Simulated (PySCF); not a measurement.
**SiH3O3 (SMILES [O][SiH](O)O) at UCCSD/6-31G (max memory mb 1860)**

Wanted: energy and one-electron properties of SiH3O3. The job is set up through a Python script.

The results are computed with PySCF 2.14.0.

## 1. The structure to begin with

The species is SiH3O3 (7 atoms), meant as a doublet with charge 0. As SMILES, `[O][SiH](O)O`. Geometry: relaxed at PBE0-D4/def2-TZVP. This is one conformer, not always the lowest.

Bond lengths: O1–Si2 1.657 Å, Si2–O3 1.623 Å, Si2–O4 1.635 Å, Si2–H5 1.483 Å, O3–H6 0.959 Å, O4–H7 0.959 Å. Angles: O1–Si2–O3 116.5°, O1–Si2–O4 110.6°, O3–Si2–O4 106.2°, O1–Si2–H5 98.3°, O3–Si2–H5 108.9°, O4–Si2–H5 116.6°, Si2–O3–H6 117.7°, Si2–O4–H7 117.3°.

## 2. Energy and one-electron properties at UCCSD/6-31G (max memory mb 1860)

Input file calc.py:

```python
from pyscf import gto, scf, cc

system = gto.M(
    atom=[
    ('O', (-1.574100, -0.944300, 0.000300)),
    ('Si', (-0.294400, 0.091400, 0.191600)),
    ('O', (0.802600, -0.313200, 1.317400)),
    ('O', (0.528900, 0.254900, -1.211400)),
    ('H', (-1.048200, 1.278500, 0.661900)),
    ('H', (1.628500, -0.696500, 1.017400)),
    ('H', (0.018000, 0.261100, -2.022700)),
],
    charge=0,
    max_memory=1860,
    basis='6-31g',
    spin=1,
    verbose=3,
)

mf = scf.UHF(system)
mf.conv_tol = 1e-10
mf.kernel()
if not mf.converged:
    mf = mf.newton().run(mf.mo_coeff, mf.mo_occ)

mycc = cc.CCSD(mf)
mycc.kernel()
energy = mycc.e_tot
print('E(%s) = %.9f' % ('CCSD', energy))
mf.analyze()
quad = mf.quad_moment()
dm_corr = mycc.make_rdm1(ao_repr=True)
dip_corr = mf.dip_moment(system, dm_corr)
```

On the command line:

```console
$ OMP_NUM_THREADS=1 python calc.py
```

Log:

```text
converged SCF energy = -515.163350225765  <S^2> = 0.7545905  2S+1 = 2.0045852
E(UCCSD) = -515.5686671984573  E_corr = -0.4053169726925537
E(CCSD) = -515.568667198
**** MO energy ****
                             alpha | beta                alpha | beta
MO #1   energy= -68.9116556585133  | -68.9122895917149  occ= 1 | 1
MO #2   energy= -20.6467155123446  | -20.6076444768036  occ= 1 | 1
MO #3   energy= -20.5972759576034  | -20.5973221239555  occ= 1 | 1
MO #4   energy= -20.5851533058994  | -20.5851707263613  occ= 1 | 1
MO #5   energy= -6.27002454015676  | -6.27098980942379  occ= 1 | 1
MO #6   energy= -4.37671237115774  | -4.37787656400935  occ= 1 | 1
MO #7   energy= -4.37598578739935  | -4.37663040939984  occ= 1 | 1
MO #8   energy= -4.37454003730203  | -4.37574512089645  occ= 1 | 1
MO #9   energy= -1.41975504134527  | -1.40534271505384  occ= 1 | 1
MO #10  energy= -1.3818669589668   | -1.36972315384907  occ= 1 | 1
MO #11  energy= -1.36970262238491  | -1.23976624149154  occ= 1 | 1
MO #12  energy= -0.808209815651588 | -0.801893463195491 occ= 1 | 1
MO #13  energy= -0.736467152458864 | -0.733881635181098 occ= 1 | 1
MO #14  energy= -0.693398722406342 | -0.646747792529482 occ= 1 | 1
MO #15  energy= -0.662520480725129 | -0.611370901735183 occ= 1 | 1
MO #16  energy= -0.612821955668136 | -0.568429143242758 occ= 1 | 1
MO #17  energy= -0.581379445399232 | -0.556925909827896 occ= 1 | 1
MO #18  energy= -0.560718093203644 | -0.541219985295716 occ= 1 | 1
MO #19  energy= -0.551293544374268 | -0.510182850800001 occ= 1 | 1
MO #20  energy= -0.533027152740307 | -0.491869070833075 occ= 1 | 1
MO #21  energy= -0.502101412244083 | 0.0511400248715772 occ= 1 | 0
MO #22  energy= 0.156447943905143  | 0.165681948867729  occ= 0 | 0
MO #23  energy= 0.173804934021156  | 0.180546075441518  occ= 0 | 0
MO #24  energy= 0.19845137905392   | 0.205197169246441  occ= 0 | 0
MO #25  energy= 0.258253195414681  | 0.264438109400498  occ= 0 | 0
MO #26  energy= 0.281098892942942  | 0.29450301776384   occ= 0 | 0
MO #27  energy= 0.305103585042287  | 0.309790577396686  occ= 0 | 0
MO #28  energy= 0.309336525405514  | 0.333185008042769  occ= 0 | 0
MO #29  energy= 0.447417510137367  | 0.454641055126295  occ= 0 | 0
MO #30  energy= 0.509567977439823  | 0.507818992715168  occ= 0 | 0
MO #31  energy= 0.537369374514367  | 0.542829249030395  occ= 0 | 0
MO #32  energy= 1.03468491117906   | 1.08087266598873   occ= 0 | 0
MO #33  energy= 1.09839551206      | 1.11037108167728   occ= 0 | 0
MO #34  energy= 1.11483654658988   | 1.12091909635108   occ= 0 | 0
MO #35  energy= 1.13241864149513   | 1.15932070703004   occ= 0 | 0
MO #36  energy= 1.16207652065905   | 1.17495445584011   occ= 0 | 0
MO #37  energy= 1.22547129886336   | 1.25352951560831   occ= 0 | 0
MO #38  energy= 1.26277059956241   | 1.27671477440374   occ= 0 | 0
MO #39  energy= 1.29670010973134   | 1.30686788375376   occ= 0 | 0
MO #40  energy= 1.33861821782917   | 1.35040308316676   occ= 0 | 0
MO #41  energy= 1.35385741569964   | 1.4128888436565    occ= 0 | 0
MO #42  energy= 1.43410795429106   | 1.45075108995554   occ= 0 | 0
MO #43  energy= 1.48293111384199   | 1.48416702499091   occ= 0 | 0
MO #44  energy= 1.64310603096043   | 1.6699232197411    occ= 0 | 0
MO #45  energy= 1.67163700715766   | 1.6750011533198    occ= 0 | 0
MO #46  energy= 1.8914951841523    | 1.90511446511337   occ= 0 | 0

To work with the spin densities directly, `use mulliken_meta_spin()` only printing them here.

 ** Mulliken spin pop alpha/beta on meta-lowdin orthogonal AOs **
 ** Mulliken Spin Density (per atom)  **
spin density of  0 O =      1.01856
spin density of  1 Si =     -0.05796
spin density of  2 O =      0.00069
spin density of  3 O =     -0.00043
spin density of  4 H =      0.03959
spin density of  5 H =     -0.00065
spin density of  6 H =      0.00020
 ** Mulliken pop alpha/beta on meta-lowdin orthogonal AOs **
 ** Mulliken atomic charges   ( Nelec_alpha | Nelec_beta ) **
charge of  0O =     -0.46703  (     4.74280      3.72423 )
charge of  1Si =      1.40820  (     6.26692      6.32488 )
charge of  2O =     -0.76063  (     4.38066      4.37997 )
charge of  3O =     -0.77608  (     4.38782      4.38826 )
charge of  4H =     -0.10799  (     0.57379      0.53420 )
charge of  5H =      0.35178  (     0.32378      0.32444 )
charge of  6H =      0.35175  (     0.32423      0.32402 )
Dipole moment(X, Y, Z, Debye):  0.67786,  0.56081, -2.15026
Traceless quadrupole moment (Debye*A):

Dipole moment(X, Y, Z, Debye):  0.77392,  0.57594, -2.04240
```

Wall time 71 s (1 thread of Arm Neoverse V1, shared host); peak memory 0.28 GiB.

Atomic charges (e):

```csv
atom,Mulliken
O1,-0.522
Si2,+1.695
O3,-0.946
O4,-0.961
H5,-0.188
H6,+0.463
H7,+0.459
```

## 3. Summary of results

Level: UCCSD/6-31G (max memory mb 1860).

| quantity | value |
| --- | --- |
| total energy | -515.56867 Eh |
| dipole moment (correlated density) | 2.26 D |
| HOMO energy (Hartree–Fock orbitals) (highest over α and β) | -13.38 eV |
| LUMO energy (Hartree–Fock orbitals) (lowest over α and β) | 1.39 eV |
| correlation energy | -405.3 mEh |
| ⟨S²⟩ of the reference determinant | 0.755 |
| T1 diagnostic | 0.012 |

In words: Mulliken charges of the mean-field density run from -0.96 on O4 to +1.70 on Si2.
